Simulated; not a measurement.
# TiSi3O8: the cell at several levels of theory

Cell and atoms of TiSi3O8, tetragonal host are relaxed in turn with PBE, r2SCAN and PBEsol. This is a trial cell built on a prototype, not taken from a measured structure, and it needn't be the compound's ground state.

The runs shown are made with an electronic-structure code. PAW datasets, plane waves, zero pressure. (Calculated; spin-unpolarised; the phase may be known or hypothetical.)

### 1 Starting point

This is the cell as the run starts from it, not yet at rest; its lengths are not the crystal's.

It is orthorhombic, Pmm2 (No. 25); a = 3.092 Å, b = 6.184 Å, c = 4.488 Å in the conventional setting, 7.15 Å³ an atom. Near Si stand 4 O at 1.78 Å; near Ti stand 4 O at 1.78 Å; near O stand 1 Ti at 1.78 Å and 1 Si at 1.78 Å; near O stand 2 Si at 1.78 Å; near O stand 2 Ti at 1.78 Å.

Coordinates:

Space group Pmm2 (No. 25). a = 3.092 Å, b = 6.184 Å, c = 4.488 Å, α = 90.00°, β = 90.00°, γ = 90.00°
| atom | site | symmetry | x | y | z |
| --- | --- | --- | --- | --- | --- |
| Si | 2g | m.. | 0.0000 | 0.7500 | 0.0000 |
| Ti | 1c | mm2 | 0.5000 | 0.0000 | 0.5000 |
| O | 2h | m.. | 0.5000 | 0.7500 | 0.6982 |
| O | 2h | m.. | 0.5000 | 0.7500 | 0.1982 |
| O | 1a | mm2 | 0.0000 | 0.0000 | 0.3018 |
| O | 1a | mm2 | 0.0000 | 0.0000 | 0.8018 |
| Si | 1d | mm2 | 0.5000 | 0.5000 | 0.5000 |
| O | 1b | mm2 | 0.0000 | 0.5000 | 0.3018 |
| O | 1b | mm2 | 0.0000 | 0.5000 | 0.8018 |

### 2 PBE: cell and atoms

Input file input.yaml:

```yaml
crystal:
  lattice:
    - [3.09205378, 0.0, 0.0]
    - [0.0, 6.18410755, 0.0]
    - [0.0, 0.0, 4.48769652]
  atoms:
    - { symbol: Si, position: [0.0, 0.75, 0.0] }
    - { symbol: Ti, position: [0.5, 0.0, 0.5] }
    - { symbol: O, position: [0.5, 0.75, 0.69822509] }
    - { symbol: O, position: [0.5, 0.75, 0.19822509] }
    - { symbol: O, position: [0.0, 0.0, 0.30177491] }
    - { symbol: O, position: [0.0, 0.0, 0.80177491] }
    - { symbol: Si, position: [0.0, 0.25, 0.0] }
    - { symbol: Si, position: [0.5, 0.5, 0.5] }
    - { symbol: O, position: [0.5, 0.25, 0.69822509] }
    - { symbol: O, position: [0.5, 0.25, 0.19822509] }
    - { symbol: O, position: [0.0, 0.5, 0.30177491] }
    - { symbol: O, position: [0.0, 0.5, 0.80177491] }
kpoints:
  mp_grid: { grid: [8, 4, 6] }
hamiltonian:
  xc: pbe
scf:
  occupations: { method: fermi_dirac, width: 0.02 }
relax:
  f_tol: 0.005
  cell: {}
output:
  write_density: true
  write_potential: true
  elf: true
  volumetric_format: npy
```

Output:

```text
Engine: dft, x86_64-unknown-linux-gnu
Pseudopotentials: kind: paw
Pseudopotential: Si, paw, valence charge 4, recommended cutoff 420 eV (normal), Si.paw
Pseudopotential: Ti, paw, valence charge 12, recommended cutoff 420 eV (normal), Ti.paw
Pseudopotential: O, paw, valence charge 6, recommended cutoff 420 eV (normal), O.paw
Functional definition: PBE
  parameter kappa = 0.804
  parameter beta = 0.06672455060314922
  exchange = pbe_x(kappa = kappa, mu = beta*pi^2/3)
  correlation = pbe_c(beta = beta)
Crystal: 12 atoms, lattice volume = 85.812 Å³
Basis set: ecut = 420 eV, 1673 PW (Γ), exchange–correlation on 48×90×60 points (8 copies of the dense FFT grid, shifted against one another)
Bands: 48, of which v1, the nominal top of the filled ones, is band 36 counted from 1 (35 counted from 0)
Symmetry: 4 space group operations
Space group: Pmm2 (ITA 25), of the structure as read, at distance tolerance 4.4e-5 Å
k-points: 60 of 192 (time reversal used)
Non-local potential: Si, projectors of the file, l = 0: 2, l = 1: 2, l = 2: 2
Non-local potential: Ti, projectors of the file, l = 0: 3, l = 1: 2, l = 2: 3, l = 3: 1
Non-local potential: O, projectors of the file, l = 0: 2, l = 1: 2, l = 2: 1
PAW form: soft (Blöchl's): semilocal exchange-correlation on the pseudo side does not see the compensation charge
PAW one-centre angular grid: Si, 110 points (default); XC on 64 Gauss nodes
PAW one-centre angular grid: Ti, 590 points (default); XC on 64 Gauss nodes
PAW one-centre angular grid: O, 110 points (default); XC on 64 Gauss nodes
Initial density: superposition of atomic densities (neutral atoms: chi_scale 0, normalization atom), corrected by the library's trained network
Initial wavefunctions: pseudopotential atomic-orbital guess
Functional: x = pbe(κ = 0.804, μ = 0.2195149727645171), c = pbe(β = 0.06672455060314922)
SCF iter   1: F=—  HF=-8948.583743 eV  |F-HF|=—  |Δ(HF+E_count)|=         —  Δρ=9.74e-3  dr2=6.64e-2  ethr=1.77e-3  ⟨swp⟩=6.1  Hψ=12241  notcnv=0  defer=62
preconditioner: auto → Resta (q_TF=auto, 2.650 Å⁻¹)  ε∞=4.7  [insulator: Δε(μ)=2.912 eV  Ē_g=17.519 eV  σ=0.020 eV  W_gap=1.00  n_scr=24 (ndim 8)  ℏωp=33.5 eV  f_vac=0.000  D(μ)=0.00/eV (n_scr^D=0)  ε∞_Penn≈4.7]
SCF iter   2: F=—  HF=-8948.572942 eV  |F-HF|=—  |Δ(HF+E_count)|=   1.08e-2  Δρ=4.92e-3  dr2=1.78e-2  ethr=9.22e-5  ⟨swp⟩=2.1  Hψ=4539  notcnv=0  defer=240
SCF iter   3: F=—  HF=-8948.569948 eV  |F-HF|=—  |Δ(HF+E_count)|=   2.99e-3  Δρ=9.21e-4  dr2=1.06e-3  ethr=2.48e-5  ⟨swp⟩=2.9  Hψ=4950  notcnv=0  defer=240
SCF iter   4: F=—  HF=-8948.569765 eV  |F-HF|=—  |Δ(HF+E_count)|=   1.83e-4  Δρ=2.40e-4  dr2=4.09e-5  ethr=1.47e-6  ⟨swp⟩=2.9  Hψ=4723  notcnv=0  defer=240
SCF iter   5: F=—  HF=-8948.570300 eV  |F-HF|=—  |Δ(HF+E_count)|=   5.35e-4  Δρ=6.49e-5  dr2=2.62e-6  ethr=5.68e-8  ⟨swp⟩=2.0  Hψ=4257  notcnv=0  defer=240
SCF iter   6: F=—  HF=-8948.570301 eV  |F-HF|=—  |Δ(HF+E_count)|=   1.19e-6  Δρ=1.85e-5  dr2=2.80e-7  ethr=3.64e-9  ⟨swp⟩=2.0  Hψ=4539  notcnv=0  defer=240
SCF iter   7: F=-8948.570301 eV  HF=-8948.570301 eV  |F-HF|=1.32e-9  |Δ(HF+E_count)|=   1.80e-7  Δρ=4.34e-6  dr2=1.25e-8  ethr=1.39e-10  ⟨swp⟩=9.8  Hψ=19892  notcnv=0
SCF 1 converged in 7 iterations: F = -8948.570301 eV  dr2 = 1.25e-8
relax step   1: F+E_penalty+E_count = -8948.57030117 eV  Δ(F+E_penalty+E_count) = +0.000e0 eV  max|allowed force component| = 4.204e0 eV/Å  Δτ_max = 0.0000 Å  P = +59.790 GPa  Ω = 85.812 Å³  (7 SCF iters, dr2 threshold 1.00e-7 eV, accepted)
[... from here on, the SCF cycles and remarks between the steps are left out, and one step in 5 is shown ...]
relax step   2: F+E_penalty+E_count = -8951.70317190 eV  Δ(F+E_penalty+E_count) = -3.133e0 eV  max|allowed force component| = 2.744e0 eV/Å  Δτ_max = 0.0824 Å  P = +22.381 GPa  Ω = 93.245 Å³  energy of the carried Pulay correction = -4.207e-2 eV  (6 SCF iters, dr2 threshold 1.20e-6 eV, accepted)
relax step   5: F+E_penalty+E_count = -8954.80785681 eV  Δ(F+E_penalty+E_count) = -2.790e-1 eV  max|allowed force component| = 8.211e-1 eV/Å  Δτ_max = 0.1478 Å  P = +0.330 GPa  Ω = 104.614 Å³  energy of the carried Pulay correction = -1.001e-1 eV  (7 SCF iters, dr2 threshold 1.20e-6 eV, accepted)
relax step  10: F+E_penalty+E_count = -8954.80207709 eV  Δ(F+E_penalty+E_count) = +8.869e-2 eV  max|allowed force component| = 1.625e0 eV/Å  Δτ_max = 0.1789 Å  P = +4.430 GPa  Ω = 104.762 Å³  energy of the carried Pulay correction = -1.008e-1 eV  (7 SCF iters, dr2 threshold 1.20e-6 eV, rejected (line search))
relax step  15: F+E_penalty+E_count = -8954.86975327 eV  Δ(F+E_penalty+E_count) = +2.453e-1 eV  max|allowed force component| = 2.213e0 eV/Å  Δτ_max = 0.0674 Å  P = -5.832 GPa  Ω = 106.855 Å³  energy of the carried Pulay correction = -1.108e-1 eV  (6 SCF iters, dr2 threshold 1.20e-6 eV, rejected (line search))
relax step  20: F+E_penalty+E_count = -8955.13379785 eV  Δ(F+E_penalty+E_count) = -5.699e-6 eV  max|allowed force component| = 5.520e-3 eV/Å  Δτ_max = 0.0007 Å  P = +0.008 GPa  Ω = 105.197 Å³  energy of the carried Pulay correction = -1.029e-1 eV  (6 SCF iters, accepted)
relax step  25: F+E_penalty+E_count = -8956.69663405 eV  Δ(F+E_penalty+E_count) = -3.277e-2 eV  max|allowed force component| = 3.177e-1 eV/Å  Δτ_max = 0.0563 Å  P = -0.343 GPa  Ω = 118.007 Å³  energy of the carried Pulay correction = -1.179e-1 eV  (8 SCF iters, dr2 threshold 1.20e-6 eV, accepted)
relax step  30: F+E_penalty+E_count = -8956.70325734 eV  Δ(F+E_penalty+E_count) = -8.399e-5 eV  max|allowed force component| = 1.379e-2 eV/Å  Δτ_max = 0.0005 Å  P = +0.031 GPa  Ω = 117.974 Å³  energy of the carried Pulay correction = -1.177e-1 eV  (6 SCF iters, dr2 threshold 5.50e-8 eV, accepted)
relax step  35: F+E_penalty+E_count = -8957.03290918 eV  Δ(F+E_penalty+E_count) = -3.239e-2 eV  max|allowed force component| = 6.090e-2 eV/Å  Δτ_max = 0.0360 Å  P = +0.602 GPa  Ω = 122.767 Å³  energy of the carried Pulay correction = -2.820e-2 eV  (7 SCF iters, dr2 threshold 1.20e-6 eV, accepted)
relax step  40: F+E_penalty+E_count = -8957.02914881 eV  Δ(F+E_penalty+E_count) = -1.803e-4 eV  max|allowed force component| = 5.397e-3 eV/Å  Δτ_max = 0.0008 Å  P = +0.008 GPa  Ω = 125.444 Å³  energy of the carried Pulay correction = -4.816e-2 eV  (9 SCF iters, accepted)
relax step  45: F+E_penalty+E_count = -8957.11548563 eV  Δ(F+E_penalty+E_count) = -4.476e-3 eV  max|allowed force component| = 7.069e-2 eV/Å  Δτ_max = 0.0432 Å  P = +0.568 GPa  Ω = 128.642 Å³  energy of the carried Pulay correction = -1.690e-2 eV  (7 SCF iters, dr2 threshold 1.20e-6 eV, accepted)
relax step  50: F+E_penalty+E_count = -8957.11597902 eV  Δ(F+E_penalty+E_count) = -2.813e-3 eV  max|allowed force component| = 1.366e-1 eV/Å  Δτ_max = 0.0159 Å  P = +0.106 GPa  Ω = 129.705 Å³  energy of the carried Pulay correction = -2.301e-2 eV  (8 SCF iters, dr2 threshold 4.15e-7 eV, accepted)
relax step  55: F+E_penalty+E_count = -8957.33971462 eV  Δ(F+E_penalty+E_count) = -1.982e-2 eV  max|allowed force component| = 4.233e-1 eV/Å  Δτ_max = 0.0436 Å  P = -0.172 GPa  Ω = 128.628 Å³  energy of the carried Pulay correction = -1.544e-2 eV  (8 SCF iters, dr2 threshold 1.20e-6 eV, accepted)
relax step  60: F+E_penalty+E_count = -8957.35702487 eV  Δ(F+E_penalty+E_count) = +6.332e-4 eV  max|allowed force component| = 1.187e-2 eV/Å  Δτ_max = 0.0029 Å  P = +0.034 GPa  Ω = 128.031 Å³  energy of the carried Pulay correction = -1.194e-2 eV  (6 SCF iters, dr2 threshold 3.29e-8 eV, accepted)
relax step  65: F+E_penalty+E_count = -8957.42809992 eV  Δ(F+E_penalty+E_count) = -1.756e-3 eV  max|allowed force component| = 2.381e-2 eV/Å  Δτ_max = 0.0069 Å  P = -0.029 GPa  Ω = 131.760 Å³  energy of the carried Pulay correction = -1.734e-2 eV  (7 SCF iters, dr2 threshold 2.50e-7 eV, accepted)
relax step  70: F+E_penalty+E_count = -8957.44843927 eV  Δ(F+E_penalty+E_count) = +6.071e-3 eV  max|allowed force component| = 1.652e-1 eV/Å  Δτ_max = 0.0230 Å  P = +0.266 GPa  Ω = 133.630 Å³  energy of the carried Pulay correction = -9.382e-3 eV  (7 SCF iters, dr2 threshold 1.17e-6 eV, accepted)
relax step  75: F+E_penalty+E_count = -8957.46385131 eV  Δ(F+E_penalty+E_count) = -1.737e-2 eV  max|allowed force component| = 4.807e-3 eV/Å  Δτ_max = 0.0000 Å  P = +0.078 GPa  Ω = 134.639 Å³  stress off target by 2.86e-1 GPa  SCF on the basis re-selected at this cell (its energy is not comparable with the rows above)  (8 SCF iters)
relax step  80: F+E_penalty+E_count = -8957.45726240 eV  Δ(F+E_penalty+E_count) = -8.274e-5 eV  max|allowed force component| = 6.175e-4 eV/Å  Δτ_max = 0.0001 Å  P = +0.001 GPa  Ω = 136.391 Å³  energy of the carried Pulay correction = -8.338e-3 eV  (6 SCF iters, dr2 threshold 1.78e-9 eV, accepted)
relax step  85: F+E_penalty+E_count = -8957.46488920 eV  Δ(F+E_penalty+E_count) = +2.332e-3 eV  max|allowed force component| = 2.975e-3 eV/Å  Δτ_max = 0.0059 Å  P = +0.010 GPa  Ω = 137.958 Å³  energy of the carried Pulay correction = -2.485e-3 eV  (8 SCF iters, dr2 threshold 1.20e-8 eV, accepted)
relax step  88: F+E_penalty+E_count = -8957.46730019 eV  Δ(F+E_penalty+E_count) = -1.572e-3 eV  max|allowed force component| = 2.379e-3 eV/Å  Δτ_max = 0.0000 Å  P = +0.008 GPa  Ω = 138.323 Å³  stress off target by 2.97e-2 GPa  SCF on the basis re-selected at this cell (its energy is not comparable with the rows above)  (6 SCF iters)
[... 1 line left out ...]
SCF converged after 6 iterations
Free energy (F): -8957.467300 eV
Harris-Foulkes:  -8957.467300 eV  (|F-HF|=3.53e-10)
Internal energy: -8957.467300 eV  (E = F + TS)
E sigma→0 (E₀):  -8957.467300 eV
Fermi energy:    6.620743 eV
--- Per-component energies (eV) ---
  E_band       = -392.959161
  E_kinetic    = 1825.308000
  E_local      = -5650.442203  (includes V_loc(G=0)·N_el)
  E_nonlocal   = 456.337244
  E_hartree    = 2232.198807
  E_xc         = -858.278638
  E_vxc        = -1022.531860  (∫ρ·V_xc dr)
  E_paw        = -3852.755988  (= ΣΔE_a)
  E_vpaw       = -466.048380  (= ΣTr[D̂ρ^β])
  E_aug_tail   = 0.020282  (compensation charges beyond the density's cutoff)
  E_ewald      = -3109.854805
  E_smearing   = -0.000000  (= −TS)
  E_closure    = -0.000000  (closes the sum)
  Σ components = -8957.467300   (vs F -8957.467300, Δ=0.00e0)
--- Forces (eV/Å), atoms counted from 1 ---
  atom   1  Si    -0.00000000     0.00074004    -0.00130336
  atom   2  Ti     0.00000000    -0.00000000     0.00018078
  atom   3  O      0.00000000    -0.00064935     0.00093284
  atom   4  O      0.00000000     0.00028138     0.00092687
  atom   5  O      0.00000000     0.00000000    -0.00022374
  atom   6  O      0.00000000     0.00000000    -0.00047896
  atom   7  Si     0.00000000    -0.00074004    -0.00130336
  atom   8  Si     0.00000000     0.00000000     0.00132385
  atom   9  O      0.00000000     0.00064935     0.00093284
  atom  10  O      0.00000000    -0.00028138     0.00092687
  atom  11  O      0.00000000    -0.00000000    -0.00237855
  atom  12  O      0.00000000     0.00000000     0.00046979
  max |Σ_I F_I| component: 5.88e-6 eV/Å
--- Stress (GPa, compression-positive) ---
       -0.002756       0.000000      -0.000000
        0.000000      -0.003573       0.000000
       -0.000000       0.000000       0.029749
  P = ⅓ Tr σ = 0.0078 GPa (0.078 kbar)
--- Band table (eV; the first three rows and the last of 60) ---
[... 4 lines left out ...]
--- Relaxed structure (78 steps of the walk, 72 accepted, 10 SCFs on fresh bases) ---
  F+E_penalty+E_count = -8957.46730019 eV   max|allowed force component| = 2.379e-3 eV/Å   (the final SCF, on the basis selected at the relaxed cell)
  cell:  # Å, volume = 138.3233 Å³
    - [2.896001664489728, 0.0, 0.0]
    - [0.0, 6.338995268042756, 0.0]
    - [0.0, 0.0, 7.534878667941818]
  atoms:
    - { symbol: Si, position: [-3.756650370125683e-34, 0.75164172221588, -0.05793150164804363] }
    - { symbol: Ti, position: [0.5, -3.1436739584299345e-19, 0.5852271272770505] }
    - { symbol: O, position: [0.5, 0.713634744970588, 0.6591911515119865] }
    - { symbol: O, position: [0.5, 0.7821615453813874, 0.0462201098830952] }
    - { symbol: O, position: [-2.725031356567852e-34, -3.1436739584299345e-19, 0.44191155607716615] }
    - { symbol: O, position: [-2.725031356567852e-34, -3.1436739584299345e-19, 0.8232486058087595] }
    - { symbol: Si, position: [-3.0559280212939488e-34, 0.24835827778412034, -0.05793150164804363] }
    - { symbol: Si, position: [0.5, 0.4999999999999999, 0.5355947301014803] }
    - { symbol: O, position: [0.5, 0.2863652550294118, 0.6591911515119865] }
    - { symbol: O, position: [0.5, 0.21783845461861226, 0.0462201098830952] }
    - { symbol: O, position: [-2.725031356567852e-34, 0.4999999999999999, 0.4247457438281674] }
    - { symbol: O, position: [-2.725031356567852e-34, 0.4999999999999999, 0.8943127174132995] }
```

Run time: 2.9 min. Hardware: 1 × NVIDIA H100 80GB HBM3 with 2 threads of AMD EPYC 7R13 (Zen 3), shared host; peak host memory 1.3 GiB.

Ionic steps: (the first and last twelve)

| step | energy change (meV/atom) | largest force (eV/Å) | pressure (GPa) | volume (Å³/atom) |
| --- | --- | --- | --- | --- |
| 1 | 0.0 | 4.2037 | 59.79 | 7.151 |
| 2 | -261.1 | 2.7443 | 22.38 | 7.770 |
| 3 | -427.6 | 1.9656 | 0.20 | 8.372 |
| 4 | -496.5 | 1.1270 | 2.76 | 8.451 |
| 5 | -519.8 | 0.8211 | 0.33 | 8.718 |
| 6 | -525.0 | 0.2192 | -0.16 | 8.744 |
| 7 | -525.8 | 0.1709 | -0.03 | 8.727 |
| 8 | -526.1 | 0.0796 | 0.07 | 8.723 |
| 9 | -526.7 | 0.3010 | 0.12 | 8.724 |
| 10* | -519.3 | 1.6249 | 4.43 | 8.730 |
| 11 | -529.4 | 0.4660 | -0.42 | 8.761 |
| 12 | -536.5 | 0.5985 | 0.16 | 8.790 |
| 77 | -740.6 | 0.0326 | 0.00 | 11.363 |
| 78 | -740.6 | 0.0076 | 0.02 | 11.367 |
| 79 | -740.6 | 0.0053 | -0.01 | 11.367 |
| 80 | -740.6 | 0.0006 | 0.00 | 11.366 |
| 81 | -741.3 | 0.0007 | 0.03 | 11.366 |
| 82 | -741.1 | 0.0067 | 0.01 | 11.433 |
| 83 | -741.0 | 0.0016 | 0.00 | 11.450 |
| 84 | -741.4 | 0.0018 | 0.01 | 11.450 |
| 85 | -741.2 | 0.0030 | 0.01 | 11.497 |
| 86 | -741.4 | 0.0029 | 0.02 | 11.497 |
| 87 | -741.3 | 0.0024 | -0.01 | 11.527 |
| 88 | -741.4 | 0.0024 | 0.01 | 11.527 |

A star marks a trial step that the optimiser took back.

Steps 81, 84, 86, 88 solve the same cell on a plane-wave basis chosen anew, so the energy can jump there without a move.


Edges and angles are those of the input's own cell, so that the axes keep their names.

```
                       before   after    change
                a (Å)   3.092   2.896   -6.34 %
                b (Å)   6.184   6.339   +2.50 %
                c (Å)   4.488   7.535  +67.90 %
                α (°)  90.000  90.000   +0.00 %
                β (°)  90.000  90.000   +0.00 %
                γ (°)  90.000  90.000   +0.00 %
     volume (Å³/atom)   7.151  11.527  +61.19 %
shortest distance (Å)   1.784   1.635   -8.32 %
          space group    Pmm2    Pmm2      same
```

Density in a lattice plane of the grid's cell (edges 6.34 and 7.53 Å, at 0.500 of the third edge), which holds Ti and O and Si.

Ten even steps from '0' (0.01 e/Å³) to '9' (9.78 e/Å³):
```
00001100000000011000
00000000000000000000
00000000000000000000
00000000000000000000
00000110000000110000
00001452000002541000
53102674100014762013
97201332100012331027
96200000000000000026
21000000000000000001
00000000000000000000
00000000000000000000
00000000000000000000
00000000000000000000
00000000000000000000
00000000000000000000
00000000000000000000
00023310000000133200
00047620000000267400
00024410000000144200
```
Columns run along the first of these edges and rows up along the second, over one cell in 20 and 20 even steps from the bottom left corner. Atoms in the plane (fractional): Ti at (1.00, 0.59), O at (0.71, 0.66), O at (0.78, 0.05), Si at (0.50, 0.54), O at (0.29, 0.66), O at (0.22, 0.05).

ELF in the same plane.

Ten even steps from ' ' (0.00) to '@' (0.86):
```
    ==##%%%%##--          --##%%%%##==  
      ::====::              ::====::    
          ..                  ..        
        ::====::          ::====::      
      ::##@@@@%%++..  ..++%%@@@@##::    
--::..++@@%%##@@%%==..==%%@@##%%@@++..::
##**--++@@**==%%@@**..**@@%%==**@@++--**
  ==**--%%@@%%@@@@++..++@@@@%%@@%%--**==
::****..++%%%%%%**..--..**%%%%%%++..****
**++::  ..--====..  ..  ..====--..  ::++
            ..................          
                ..........              
                                        
                                        
          ..                  ..        
    ::++****==::          ::==****++::  
  ::##@@@@@@%%**::      ::**%%@@@@@@##::
  --@@@@@@@@@@%%==      ==%%@@@@@@@@@@--
  ==@@@@==++@@%%--      --%%@@++==@@@@==
  --%%@@####%%**..      ..**%%####@@%%--
```
Columns run along the first of these edges and rows up along the second, over one cell in 20 and 20 even steps from the bottom left corner. Atoms in the plane (fractional): Ti at (1.00, 0.59), O at (0.71, 0.66), O at (0.78, 0.05), Si at (0.50, 0.54), O at (0.29, 0.66), O at (0.22, 0.05).

Both are smooth fields of the valence electrons: close to the nuclei they are not physical.

The highest ELF values outside the cores: 0.87 beside O, off the lines to its neighbours, 0.7 Å from O; 0.87 in the shell around O, 0.6 Å from O; 0.86 on the O–Si line, 0.7 Å from O.

(Continued in part 2 of 3.)
